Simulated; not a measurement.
# PrSi2Pt: from a guess to a relaxed structure, part 2 of 3

Where does this trial cell of PrSi2Pt go when cell and atoms are let free?

DFT PBE, scalar-relativistic, plane waves, PAW; 4f electrons in the core of a trivalent norm-conserving potential. Earlier steps stand in the parts before.

### 3 A loose first relaxation

The input, input.yaml:

```yaml
crystal:
  lattice:
    - [4.32954004, 0.0, 0.0]
    - [-2.16477002, 3.74949166, 0.0]
    - [0.0, 0.0, 5.33855396]
  atoms:
    - { symbol: Pr, position: [0.0, 0.0, 0.0] }
    - { symbol: Si, position: [0.33333333, 0.66666667, 0.0] }
    - { symbol: Si, position: [0.66666667, 0.33333333, 0.0] }
    - { symbol: Pt, position: [0.0, 0.0, 0.5] }
basis:
  ecutwfc: 660
kpoints:
  mp_grid: { grid: [6, 6, 4] }
hamiltonian:
  xc: pbe
  pseudopotentials:
    kind: paw
    paw: { Pr: "pseudopotentials/pbe/nc/lanthanide_3plus/Pr.nc.paw" }
scf:
  occupations: { method: gaussian, width: 0.1 }
  lower_state_search: "off"
output:
  forces: true
  stress: true
  eigenvalues: true
relax:
  adjacent_minimum: "off"
  f_tol: 0.04
  max_steps: 70
  cell: { stress_tol: 0.4 }
```

Command:

```
dft run input.yaml --threads 1 --pin off --max-ram 2560MiB --backend cpu --events-out ev --progress --plain --runs-dir out
```

What it wrote:

```text
Warning: RAYON_NUM_THREADS=1 ignored (pool sized by the plan → 1); use --threads N
Pr: read from a norm-conserving record beside PAW files; such a site has no one-centre terms, and under a hybrid no exact exchange with its core (scaled_semilocal), whatever hamiltonian.pseudopotentials.frozen_core_exchange says
Engine: dft, aarch64-unknown-linux-gnu
Pseudopotentials: kind: paw
Pseudopotential: Pr, nc, valence charge 11, recommended cutoff 653.07327 eV (normal), <dir>
Pseudopotential: Si, paw, valence charge 4, recommended cutoff 420 eV (normal), Si.paw
Pseudopotential: Pt, paw, valence charge 18, recommended cutoff 420 eV (normal), Pt.paw
Functional definition: PBE
  parameter kappa = 0.804
  parameter beta = 0.06672455060314922
  exchange = pbe_x(kappa = kappa, mu = beta*pi^2/3)
  correlation = pbe_c(beta = beta)
Crystal: 4 atoms, lattice volume = 86.664 Å³
Basis set: ecut = 660 eV, 3377 PW (Γ), exchange–correlation on 80×80×90 points (8 copies of the dense FFT grid, shifted against one another)
Bands: 23, of which v1, the nominal top of the filled ones, is band 19 counted from 1 (18 counted from 0)
Symmetry: 24 space group operations
Space group: P6/mmm (ITA 191), of the structure as read, at distance tolerance 4.4e-5 Å
k-points: 21 of 144
Non-local potential: Pr, projectors of the file, l = 0: 2, l = 1: 2, l = 2: 2, l = 3: 1
Non-local potential: Si, projectors of the file, l = 0: 2, l = 1: 2, l = 2: 2
Non-local potential: Pt, projectors of the file, l = 0: 3, l = 1: 2, l = 2: 2, l = 3: 1
PAW form: soft (Blöchl's): semilocal exchange-correlation on the pseudo side does not see the compensation charge
PAW one-centre angular grid: Si, 110 points (default); XC on 64 Gauss nodes
PAW one-centre angular grid: Pt, 590 points (default); XC on 64 Gauss nodes
Initial density: superposition of atomic densities (chi_scale 0.1, normalization cell, long waves kept (reshape's long-wave potential 0.00 eV rms))
Initial wavefunctions: pseudopotential atomic-orbital guess
Functional: x = pbe(κ = 0.804, μ = 0.2195149727645171), c = pbe(β = 0.06672455060314922)
SCF iter   1: F=—  HF=-14809.282115 eV  |F-HF|=—  |Δ(HF+E_count)|=         —  Δρ=3.05e-1  dr2=2.58e2  ethr=3.10e-3  ⟨swp⟩=7.0  Hψ=2522  notcnv=0
preconditioner: auto → Resta (q_TF=auto, 2.367 Å⁻¹)  ε∞=10.9  [insulator: Δε(μ)=0.105 eV  Ē_g=5.805 eV  σ=0.100 eV  W_gap=0.53  n_scr=22 (ndim 8)  ℏωp=18.3 eV  f_vac=0.000  D(μ)=3.82/eV (n_scr^D=22)  ε∞_Penn≈10.9]
SCF iter   2: F=—  HF=-14790.256903 eV  |F-HF|=—  |Δ(HF+E_count)|=    1.90e1  Δρ=4.29e-2  dr2=1.53e0  ethr=3.10e-3  ⟨swp⟩=4.0  Hψ=1391  notcnv=0  defer=10
preconditioner: auto → Kerker (q_TF=auto, 2.367 Å⁻¹)  [metal: Δε(μ)=0.059 eV  Ē_g=8.392 eV  σ=0.100 eV  W_gap=0.32  n_scr=22 (ndim 8)  ℏωp=20.7 eV  f_vac=0.000  D(μ)=4.24/eV (n_scr^D=40)]
SCF iter   3: F=—  HF=-14790.036961 eV  |F-HF|=—  |Δ(HF+E_count)|=   2.20e-1  Δρ=2.16e-2  dr2=4.63e-1  ethr=3.10e-3  ⟨swp⟩=2.5  Hψ=691  notcnv=0  defer=1
SCF iter   4: F=—  HF=-14789.929248 eV  |F-HF|=—  |Δ(HF+E_count)|=   1.08e-1  Δρ=4.08e-3  dr2=4.78e-2  ethr=1.25e-3  ⟨swp⟩=3.0  Hψ=1045  notcnv=0  defer=5
SCF iter   5: F=—  HF=-14789.922063 eV  |F-HF|=—  |Δ(HF+E_count)|=   7.19e-3  Δρ=1.79e-3  dr2=8.68e-3  ethr=1.29e-4  ⟨swp⟩=2.0  Hψ=620  notcnv=0  defer=5
SCF iter   6: F=—  HF=-14789.921291 eV  |F-HF|=—  |Δ(HF+E_count)|=   7.72e-4  Δρ=5.59e-4  dr2=9.36e-4  ethr=2.35e-5  ⟨swp⟩=1.4  Hψ=524  notcnv=0  defer=5
SCF iter   7: F=—  HF=-14789.921277 eV  |F-HF|=—  |Δ(HF+E_count)|=   1.39e-5  Δρ=1.09e-4  dr2=1.18e-5  ethr=2.53e-6  ⟨swp⟩=2.1  Hψ=656  notcnv=0  defer=5
SCF iter   8: F=—  HF=-14789.921342 eV  |F-HF|=—  |Δ(HF+E_count)|=   6.47e-5  Δρ=3.83e-5  dr2=1.91e-6  ethr=3.19e-8  ⟨swp⟩=2.0  Hψ=746  notcnv=0  defer=5
SCF iter   9: F=—  HF=-14789.921342 eV  |F-HF|=—  |Δ(HF+E_count)|=   6.78e-7  Δρ=1.01e-5  dr2=1.90e-7  ethr=5.17e-9  ⟨swp⟩=2.2  Hψ=668  notcnv=0  defer=5
SCF iter  10: F=-14789.921342 eV  HF=-14789.921342 eV  |F-HF|=1.08e-8  |Δ(HF+E_count)|=   1.91e-9  Δρ=2.32e-6  dr2=1.35e-8  ethr=2.70e-10  ⟨swp⟩=7.8  Hψ=2329  notcnv=0
SCF 1 converged in 10 iterations: F = -14789.921342 eV  dr2 = 1.35e-8
relax step   1: F+E_penalty+E_count = -14789.92134224 eV  Δ(F+E_penalty+E_count) = +0.000e0 eV  max|allowed force component| = 9.252e-18 eV/Å  Δτ_max = 0.0000 Å  P = +28.210 GPa  Ω = 86.664 Å³  (10 SCF iters, dr2 threshold 1.00e-7 eV, accepted)
Crystal: 4 atoms, lattice volume = 95.900 Å³
Basis set: ecut = 660 eV, 3707 PW (Γ), exchange–correlation on 80×80×90 points (8 copies of the dense FFT grid, shifted against one another)
Initial density: handed on by an earlier stage of this run
Initial wavefunctions: those handed on with the density
SCF iter   1: F=—  HF=-14791.902274 eV  |F-HF|=—  |Δ(HF+E_count)|=         —  Δρ=2.36e-2  dr2=2.05e0  ethr=3.10e-3  ⟨swp⟩=6.6  Hψ=2403  notcnv=0
preconditioner: auto → LDOS  [metal: Δε(μ)=0.069 eV  Ē_g=8.256 eV  σ=0.100 eV  W_gap=0.34  n_scr=20 (ndim 8)  ℏωp=19.7 eV  f_vac=0.011  D(μ)=3.13/eV (n_scr^D=22)  β→1.0]
SCF iter   2: F=—  HF=-14791.666642 eV  |F-HF|=—  |Δ(HF+E_count)|=   2.36e-1  Δρ=1.88e-2  dr2=4.11e-1  ethr=3.10e-3  ⟨swp⟩=2.0  Hψ=878  notcnv=0  defer=4
preconditioner: auto → Kerker (q_TF=auto, 2.328 Å⁻¹)  [metal: Δε(μ)=0.040 eV  Ē_g=8.051 eV  σ=0.100 eV  W_gap=0.22  n_scr=20 (ndim 8)  ℏωp=19.7 eV  f_vac=0.007  D(μ)=3.97/eV (n_scr^D=22)  β→0.5]
SCF iter   3: F=—  HF=-14791.617393 eV  |F-HF|=—  |Δ(HF+E_count)|=   4.92e-2  Δρ=6.17e-3  dr2=1.54e-1  ethr=1.11e-3  ⟨swp⟩=2.0  Hψ=866  notcnv=0  defer=3
SCF iter   4: F=—  HF=-14791.599624 eV  |F-HF|=—  |Δ(HF+E_count)|=   1.78e-2  Δρ=1.36e-3  dr2=4.94e-3  ethr=4.16e-4  ⟨swp⟩=1.0  Hψ=496  notcnv=0  defer=3
SCF iter   5: F=—  HF=-14791.599018 eV  |F-HF|=—  |Δ(HF+E_count)|=   6.07e-4  Δρ=5.02e-4  dr2=9.84e-4  ethr=1.34e-5  ⟨swp⟩=1.6  Hψ=504  notcnv=0  defer=3
SCF iter   6: F=—  HF=-14791.598920 eV  |F-HF|=—  |Δ(HF+E_count)|=   9.80e-5  Δρ=1.14e-4  dr2=2.70e-5  ethr=2.66e-6  ⟨swp⟩=2.5  Hψ=720  notcnv=0  defer=3
SCF iter   7: F=—  HF=-14791.598991 eV  |F-HF|=—  |Δ(HF+E_count)|=   7.11e-5  Δρ=3.83e-5  dr2=5.10e-6  ethr=7.30e-8  ⟨swp⟩=2.1  Hψ=706  notcnv=0  defer=3
SCF iter   8: F=-14791.598992 eV  HF=-14791.598992 eV  |F-HF|=1.87e-7  |Δ(HF+E_count)|=   1.02e-6  Δρ=1.39e-5  dr2=3.82e-7  ethr=1.08e-9  ⟨swp⟩=5.5  Hψ=2412  notcnv=0
SCF 2 converged in 8 iterations: F = -14791.598992 eV  dr2 = 3.82e-7
relax step   2: F+E_penalty+E_count = -14791.59899174 eV  Δ(F+E_penalty+E_count) = -1.678e0 eV  max|allowed force component| = 2.868e-16 eV/Å  Δτ_max = 0.0000 Å  P = +15.952 GPa  Ω = 95.900 Å³  energy of the carried Pulay correction = -1.167e-4 eV  (8 SCF iters, dr2 threshold 4.00e-7 eV, accepted)
Crystal: 4 atoms, lattice volume = 105.252 Å³
Basis set: ecut = 660 eV, 4007 PW (Γ), exchange–correlation on 80×80×90 points (8 copies of the dense FFT grid, shifted against one another)
SCF iter   1: F=—  HF=-14792.785072 eV  |F-HF|=—  |Δ(HF+E_count)|=         —  Δρ=1.94e-2  dr2=1.46e0  ethr=3.10e-3  ⟨swp⟩=7.4  Hψ=2467  notcnv=0
preconditioner: auto → LDOS  [metal: Δε(μ)=0.046 eV  Ē_g=7.970 eV  σ=0.100 eV  W_gap=0.25  n_scr=20 (ndim 8)  ℏωp=18.8 eV  f_vac=0.022  D(μ)=4.15/eV (n_scr^D=28)  β→1.0]
SCF iter   2: F=—  HF=-14792.580642 eV  |F-HF|=—  |Δ(HF+E_count)|=   2.04e-1  Δρ=5.28e-3  dr2=1.01e-1  ethr=3.10e-3  ⟨swp⟩=2.0  Hψ=684  notcnv=0
SCF iter   3: F=—  HF=-14792.569051 eV  |F-HF|=—  |Δ(HF+E_count)|=   1.16e-2  Δρ=3.53e-3  dr2=1.78e-2  ethr=2.73e-4  ⟨swp⟩=2.3  Hψ=760  notcnv=0  defer=2
SCF iter   4: F=—  HF=-14792.567296 eV  |F-HF|=—  |Δ(HF+E_count)|=   1.76e-3  Δρ=1.24e-3  dr2=2.16e-3  ethr=4.81e-5  ⟨swp⟩=2.0  Hψ=710  notcnv=0  defer=2
SCF iter   5: F=—  HF=-14792.566963 eV  |F-HF|=—  |Δ(HF+E_count)|=   3.33e-4  Δρ=2.51e-4  dr2=9.72e-5  ethr=5.85e-6  ⟨swp⟩=2.2  Hψ=698  notcnv=0  defer=2
SCF iter   6: F=—  HF=-14792.567022 eV  |F-HF|=—  |Δ(HF+E_count)|=   5.95e-5  Δρ=3.93e-5  dr2=1.55e-6  ethr=2.63e-7  ⟨swp⟩=2.1  Hψ=732  notcnv=0  defer=2
SCF iter   7: F=-14792.567023 eV  HF=-14792.567023 eV  |F-HF|=2.66e-9  |Δ(HF+E_count)|=   1.65e-7  Δρ=8.06e-6  dr2=5.37e-8  ethr=1.08e-9  ⟨swp⟩=7.3  Hψ=2501  notcnv=0
SCF 3 converged in 7 iterations: F = -14792.567023 eV  dr2 = 5.37e-8
relax step   3: F+E_penalty+E_count = -14792.56702260 eV  Δ(F+E_penalty+E_count) = -9.680e-1 eV  max|allowed force component| = 4.071e-16 eV/Å  Δτ_max = 0.0000 Å  P = +8.018 GPa  Ω = 105.252 Å³  energy of the carried Pulay correction = -2.237e-4 eV  (7 SCF iters, dr2 threshold 4.00e-7 eV, accepted)
Crystal: 4 atoms, lattice volume = 115.588 Å³
Basis set: ecut = 660 eV, 4463 PW (Γ), exchange–correlation on 80×80×90 points (8 copies of the dense FFT grid, shifted against one another)
iter 1 solved again at ethr=2.63e-3 eV; its pass at ethr=3.10e-3 eV (dr2=9.74e-1 eV) is discarded
SCF iter   1: F=—  HF=-14793.187091 eV  |F-HF|=—  |Δ(HF+E_count)|=         —  Δρ=1.55e-2  dr2=9.78e-1  ethr=2.63e-3  ⟨swp⟩=1.0  Hψ=3159  notcnv=0
preconditioner: auto → LDOS  [metal: Δε(μ)=0.020 eV  Ē_g=7.724 eV  σ=0.100 eV  W_gap=0.11  n_scr=20 (ndim 8)  ℏωp=17.9 eV  f_vac=0.040  D(μ)=6.40/eV (n_scr^D=70)  β→1.0]
SCF iter   2: F=—  HF=-14793.061816 eV  |F-HF|=—  |Δ(HF+E_count)|=   1.25e-1  Δρ=4.79e-3  dr2=6.11e-2  ethr=2.63e-3  ⟨swp⟩=1.6  Hψ=530  notcnv=0
SCF iter   3: F=—  HF=-14793.060687 eV  |F-HF|=—  |Δ(HF+E_count)|=   1.13e-3  Δρ=3.46e-3  dr2=2.31e-2  ethr=1.65e-4  ⟨swp⟩=2.5  Hψ=957  notcnv=0
SCF iter   4: F=—  HF=-14793.058297 eV  |F-HF|=—  |Δ(HF+E_count)|=   2.39e-3  Δρ=8.99e-4  dr2=1.18e-3  ethr=6.24e-5  ⟨swp⟩=2.0  Hψ=621  notcnv=0
SCF iter   5: F=—  HF=-14793.058131 eV  |F-HF|=—  |Δ(HF+E_count)|=   1.65e-4  Δρ=1.27e-4  dr2=3.49e-5  ethr=3.19e-6  ⟨swp⟩=2.0  Hψ=635  notcnv=0
SCF iter   6: F=—  HF=-14793.058200 eV  |F-HF|=—  |Δ(HF+E_count)|=   6.82e-5  Δρ=2.21e-5  dr2=6.86e-7  ethr=9.42e-8  ⟨swp⟩=2.1  Hψ=713  notcnv=0
SCF iter   7: F=-14793.058200 eV  HF=-14793.058200 eV  |F-HF|=2.74e-9  |Δ(HF+E_count)|=   4.47e-8  Δρ=4.39e-6  dr2=1.96e-8  ethr=1.08e-9  ⟨swp⟩=6.8  Hψ=2238  notcnv=0
SCF 4 converged in 7 iterations: F = -14793.058200 eV  dr2 = 1.96e-8
relax step   4: F+E_penalty+E_count = -14793.05819978 eV  Δ(F+E_penalty+E_count) = -4.912e-1 eV  max|allowed force component| = 6.569e-16 eV/Å  Δτ_max = 0.0000 Å  P = +3.219 GPa  Ω = 115.588 Å³  energy of the carried Pulay correction = -3.305e-4 eV  (7 SCF iters, dr2 threshold 4.00e-7 eV, accepted)
Crystal: 4 atoms, lattice volume = 125.032 Å³
Basis set: ecut = 660 eV, 4823 PW (Γ), exchange–correlation on 80×80×90 points (8 copies of the dense FFT grid, shifted against one another)
iter 1 solved again at ethr=1.71e-3 eV; its pass at ethr=3.10e-3 eV (dr2=6.33e-1 eV) is discarded
SCF iter   1: F=—  HF=-14793.282957 eV  |F-HF|=—  |Δ(HF+E_count)|=         —  Δρ=1.22e-2  dr2=6.37e-1  ethr=1.71e-3  ⟨swp⟩=1.0  Hψ=3208  notcnv=0
preconditioner: auto → LDOS  [metal: Δε(μ)=0.047 eV  Ē_g=4.285 eV  σ=0.100 eV  W_gap=0.26  n_scr=20 (ndim 8)  ℏωp=15.2 eV  f_vac=0.052  D(μ)=4.51/eV (n_scr^D=28)  β→1.0]
SCF iter   2: F=—  HF=-14793.197030 eV  |F-HF|=—  |Δ(HF+E_count)|=   8.59e-2  Δρ=5.66e-3  dr2=3.69e-2  ethr=1.71e-3  ⟨swp⟩=2.0  Hψ=708  notcnv=0
SCF iter   3: F=—  HF=-14793.192617 eV  |F-HF|=—  |Δ(HF+E_count)|=   4.41e-3  Δρ=4.34e-3  dr2=3.80e-2  ethr=9.98e-5  ⟨swp⟩=2.0  Hψ=1121  notcnv=0
SCF iter   4: F=—  HF=-14793.187779 eV  |F-HF|=—  |Δ(HF+E_count)|=   4.84e-3  Δρ=5.07e-4  dr2=3.55e-4  ethr=9.98e-5  ⟨swp⟩=2.0  Hψ=623  notcnv=0
SCF iter   5: F=—  HF=-14793.187786 eV  |F-HF|=—  |Δ(HF+E_count)|=   6.58e-6  Δρ=8.33e-5  dr2=1.24e-5  ethr=9.60e-7  ⟨swp⟩=2.1  Hψ=827  notcnv=0
SCF iter   6: F=—  HF=-14793.187786 eV  |F-HF|=—  |Δ(HF+E_count)|=   3.04e-7  Δρ=2.26e-5  dr2=4.43e-7  ethr=3.35e-8  ⟨swp⟩=2.1  Hψ=723  notcnv=0
SCF iter   7: F=-14793.187786 eV  HF=-14793.187786 eV  |F-HF|=5.86e-9  |Δ(HF+E_count)|=   4.09e-8  Δρ=4.03e-6  dr2=1.44e-8  ethr=1.08e-9  ⟨swp⟩=6.0  Hψ=2112  notcnv=0
SCF 5 converged in 7 iterations: F = -14793.187786 eV  dr2 = 1.44e-8
relax step   5: F+E_penalty+E_count = -14793.18778601 eV  Δ(F+E_penalty+E_count) = -1.296e-1 eV  max|allowed force component| = 5.736e-16 eV/Å  Δτ_max = 0.0000 Å  P = -0.230 GPa  Ω = 125.032 Å³  energy of the carried Pulay correction = -4.193e-4 eV  (7 SCF iters, dr2 threshold 4.00e-7 eV, accepted)
Crystal: 4 atoms, lattice volume = 124.455 Å³
Basis set: ecut = 660 eV, 4835 PW (Γ), exchange–correlation on 80×80×90 points (8 copies of the dense FFT grid, shifted against one another)
iter 1 solved again at ethr=2.02e-5 eV; its pass at ethr=3.10e-3 eV (dr2=7.48e-3 eV) is discarded
SCF iter   1: F=—  HF=-14793.192267 eV  |F-HF|=—  |Δ(HF+E_count)|=         —  Δρ=1.27e-3  dr2=6.97e-3  ethr=2.02e-5  ⟨swp⟩=1.3  Hψ=2757  notcnv=0
preconditioner: auto → LDOS  [metal: Δε(μ)=0.091 eV  Ē_g=4.114 eV  σ=0.100 eV  W_gap=0.48  n_scr=20 (ndim 8)  ℏωp=15.3 eV  f_vac=0.045  D(μ)=3.40/eV (n_scr^D=20)  β→1.0]
SCF iter   2: F=—  HF=-14793.191441 eV  |F-HF|=—  |Δ(HF+E_count)|=   8.26e-4  Δρ=5.18e-4  dr2=2.83e-4  ethr=1.88e-5  ⟨swp⟩=2.0  Hψ=561  notcnv=0
SCF iter   3: F=—  HF=-14793.191509 eV  |F-HF|=—  |Δ(HF+E_count)|=   6.79e-5  Δρ=4.68e-4  dr2=4.33e-4  ethr=7.64e-7  ⟨swp⟩=2.0  Hψ=871  notcnv=0
SCF iter   4: F=—  HF=-14793.191451 eV  |F-HF|=—  |Δ(HF+E_count)|=   5.76e-5  Δρ=3.02e-5  dr2=1.73e-6  ethr=7.64e-7  ⟨swp⟩=2.0  Hψ=630  notcnv=0
SCF iter   5: F=-14793.191451 eV  HF=-14793.191451 eV  |F-HF|=1.29e-8  |Δ(HF+E_count)|=   1.63e-7  Δρ=5.81e-6  dr2=4.57e-8  ethr=1.08e-9  ⟨swp⟩=6.9  Hψ=2416  notcnv=0
SCF 6 converged in 5 iterations: F = -14793.191451 eV  dr2 = 4.57e-8
relax step   6: F+E_penalty+E_count = -14793.19145130 eV  Δ(F+E_penalty+E_count) = -3.665e-3 eV  max|allowed force component| = 1.055e-15 eV/Å  Δτ_max = 0.0000 Å  P = -0.076 GPa  Ω = 124.455 Å³  energy of the carried Pulay correction = -4.141e-4 eV  (5 SCF iters, dr2 threshold 4.00e-7 eV, accepted)
Basis set: ecut = 660 eV, 4835 PW (Γ), exchange–correlation on 90×90×96 points (8 copies of the dense FFT grid, shifted against one another)
Initial wavefunctions: pseudopotential atomic-orbital guess (no wavefunctions were taken with the density)
iter 1 solved again at ethr=4.74e-7 eV; its pass at ethr=3.10e-3 eV (dr2=1.75e-4 eV) is discarded
SCF iter   1: F=—  HF=-14793.214483 eV  |F-HF|=—  |Δ(HF+E_count)|=         —  Δρ=7.36e-4  dr2=6.54e-5  ethr=4.74e-7  ⟨swp⟩=3.1  Hψ=3613  notcnv=0
preconditioner: auto → LDOS  [insulator: Δε(μ)=0.104 eV  Ē_g=4.128 eV  σ=0.100 eV  W_gap=0.53  n_scr=20 (ndim 8)  ℏωp=15.3 eV  f_vac=0.044  D(μ)=3.35/eV (n_scr^D=20)  ε∞_Penn≈14.7  β→1.0]
SCF iter   2: F=—  HF=-14793.216448 eV  |F-HF|=—  |Δ(HF+E_count)|=   1.97e-3  Δρ=4.50e-5  dr2=5.76e-7  ethr=1.77e-7  ⟨swp⟩=2.0  Hψ=751  notcnv=0
SCF iter   3: F=—  HF=-14793.216442 eV  |F-HF|=—  |Δ(HF+E_count)|=   5.69e-6  Δρ=5.39e-6  dr2=2.38e-8  ethr=1.56e-9  ⟨swp⟩=2.0  Hψ=788  notcnv=0
SCF iter   4: F=—  HF=-14793.216442 eV  |F-HF|=—  |Δ(HF+E_count)|=   2.95e-9  Δρ=3.47e-6  dr2=1.82e-8  ethr=6.92e-12  ⟨swp⟩=7.0  Hψ=2310  notcnv=0
SCF iter   5: F=-14793.216442 eV  HF=-14793.216442 eV  |F-HF|=8.02e-10  |Δ(HF+E_count)|=   3.69e-9  Δρ=4.98e-7  dr2=1.95e-10  ethr=6.92e-12  ⟨swp⟩=3.2  Hψ=1980  notcnv=0
SCF 7 converged in 5 iterations: F = -14793.216442 eV  dr2 = 1.95e-10
relax step   7: F+E_penalty+E_count = -14793.21644216 eV  Δ(F+E_penalty+E_count) = -2.499e-2 eV  max|allowed force component| = 1.036e-15 eV/Å  Δτ_max = 0.0000 Å  P = +0.220 GPa  Ω = 124.455 Å³  stress off target by 3.39e-1 GPa  SCF on the basis re-selected at this cell (its energy is not comparable with the rows above)  (5 SCF iters)
basis re-selected at this cell: Δ(F+E_penalty+E_count) = -2.499e-2 eV, ΔP = +0.296 GPa vs the last step (what re-selecting the basis moved, of the pressure what is left beyond the Pulay correction that the steps carried, after the strain that the cell walked since its last selection, with what the two solves' SCF thresholds leave and, on support functions, any second-order correction that the steps lacked; it is no measure of the basis error at this ecutwfc). The dense FFT grid was sized anew with the basis: this SCF ran on 45×45×48 points, the steps before it on 40×40×45, so part of this shift can come from that change (see relax.cell in the input reference). This SCF's stress stands 3.39e-1 GPa from its target on what of the cell is left free (relax.cell.stress_tol is 4.00e-1 GPa) and its largest allowed force component is 1.04e-15 eV/Å (relax.f_tol is 4.00e-2 eV/Å): within both
SCF converged after 5 iterations
Free energy (F): -14793.216442 eV
Harris-Foulkes:  -14793.216442 eV  (|F-HF|=8.02e-10)
Internal energy: -14793.199688 eV  (E = F + TS)
E sigma→0 (E₀):  -14793.208065 eV
Entropy (-TS):   -0.016754 eV (-4.189 meV/atom)
Fermi energy:    6.227850 eV
--- Per-component energies (eV) ---
  E_band       = -504.076800
  E_kinetic    = 948.222517
  E_local      = -3969.830342  (includes V_loc(G=0)·N_el)
  E_nonlocal   = 318.015406
  E_hartree    = 1529.735869
  E_xc         = -601.199759
  E_vxc        = -564.420580  (∫ρ·V_xc dr)
  E_paw        = -10479.709209  (= ΣΔE_a)
  E_vpaw       = -295.536395  (= ΣTr[D̂ρ^β])
  E_aug_tail   = 0.000056  (compensation charges beyond the density's cutoff)
  E_ewald      = -2538.434225
  E_smearing   = -0.016754  (= −TS)
  E_closure    = -0.000000  (closes the sum)
  Σ components = -14793.216442   (vs F -14793.216442, Δ=0.00e0)
--- Forces (eV/Å), atoms counted from 1 ---
  atom   1  Pr    -0.00000000    -0.00000000     0.00000000
  atom   2  Si     0.00000000     0.00000000     0.00000000
  atom   3  Si    -0.00000000    -0.00000000    -0.00000000
  atom   4  Pt     0.00000000     0.00000000     0.00000000
  max |Σ_I F_I| component: 1.05e-30 eV/Å
--- Stress (GPa, compression-positive) ---
        0.339133       0.000000       0.000000
       -0.000000       0.339133       0.000000
        0.000000       0.000000      -0.018392
  P = ⅓ Tr σ = 0.2200 GPa (2.200 kbar)
--- Band table (eV; the first three rows and the last of 21) ---
  k-point 0: bands = ["-90.5324", "-45.1677", "-44.6310", "-44.6310", "-29.5841", "-11.7147", "-11.7147", "-11.6340", "-2.5808", "2.0056", "2.6462", "3.0368", "3.0368", "3.9130", "3.9130", "5.0251", "5.2848", "5.3802", "5.3802", "8.3870", "8.3870", "8.8655", "10.2105"]
  k-point 1: bands = ["-90.5324", "-45.1686", "-44.6310", "-44.6310", "-29.5760", "-11.7506", "-11.7185", "-11.7185", "-2.5461", "2.0239", "3.0903", "3.0903", "3.5873", "4.0881", "4.2046", "4.2046", "5.2843", "5.2843", "6.4504", "8.2579", "8.2579", "8.6816", "9.1909"]
  k-point 2: bands = ["-90.5324", "-45.1694", "-44.6311", "-44.6311", "-29.5679", "-11.8631", "-11.7224", "-11.7224", "-2.5107", "2.0426", "3.1482", "3.1482", "3.5834", "4.5852", "4.5852", "5.1594", "5.1844", "5.1844", "7.7698", "7.7698", "7.8381", "8.0845", "8.5132"]
  k-point 20: bands = ["-90.5324", "-45.1694", "-44.6311", "-44.6311", "-29.5656", "-11.8563", "-11.7920", "-11.7920", "-0.6088", "-0.6088", "2.9764", "4.5913", "4.5913", "4.7573", "4.7573", "5.0139", "5.5885", "5.5885", "6.0086", "6.6297", "6.6297", "8.0913", "9.8926"]
--- Relaxed structure (6 steps of the walk, 6 accepted, 1 SCFs on fresh bases) ---
  F+E_penalty+E_count = -14793.21644216 eV   max|allowed force component| = 1.036e-15 eV/Å   (the final SCF, on the basis selected at the relaxed cell)
  cell:  # Å, volume = 124.4552 Å³
    - [5.15871519724254, 0.0, 0.0]
    - [-2.57935759862127, 4.467578411700891, 0.0]
    - [0.0, 0.0, 5.400071053335437]
  atoms:
    - { symbol: Pr, position: [2.2144321718809773e-35, -7.062700529006057e-35, 0.0] }
    - { symbol: Si, position: [0.33333333333333326, 0.6666666666666665, 0.0] }
    - { symbol: Si, position: [0.6666666666666665, 0.33333333333333326, 0.0] }
    - { symbol: Pt, position: [2.027617690144887e-34, 2.461244123744534e-34, 0.5] }
```

Wall time 67 s (1 thread of Arm Neoverse N1, shared host); peak memory 0.46 GiB.

The steps of the relaxation:

```
step  energy from step 1 (eV/cell)  largest force component (eV/Å)  pressure (GPa)  volume (Å³)
   1                        0.0000                          0.0000           28.21        86.66
   2                       -1.6776                          0.0000           15.95        95.90
   3                       -2.6457                          0.0000            8.02       105.25
   4                       -3.1369                          0.0000            3.22       115.59
   5                       -3.2664                          0.0000           -0.23       125.03
   6                       -3.2701                          0.0000           -0.08       124.46
   7                       -3.2951                          0.0000            0.22       124.46
```

Step 1 is the start. Step 7 repeats the geometry before it on a plane-wave basis chosen anew for that cell, so its energy need not be comparable with the rows above.

|  | before | after | change |
| --- | --- | --- | --- |
| a (Å) | 4.330 | 5.159 | +19.2 % |
| b (Å) | 4.330 | 5.159 | +19.2 % |
| c (Å) | 5.339 | 5.400 | +1.2 % |
| volume (Å³/atom) | 21.67 | 31.11 | +43.6 % |
| shortest distance (Å) | 2.500 | 2.700 | +8.0 % |
| space group (0.01 Å) | P6/mmm | P6/mmm | same |

The run keeps the 24 symmetry operations of the start, so it could not have lowered the symmetry.

[end of part 2 of 3]
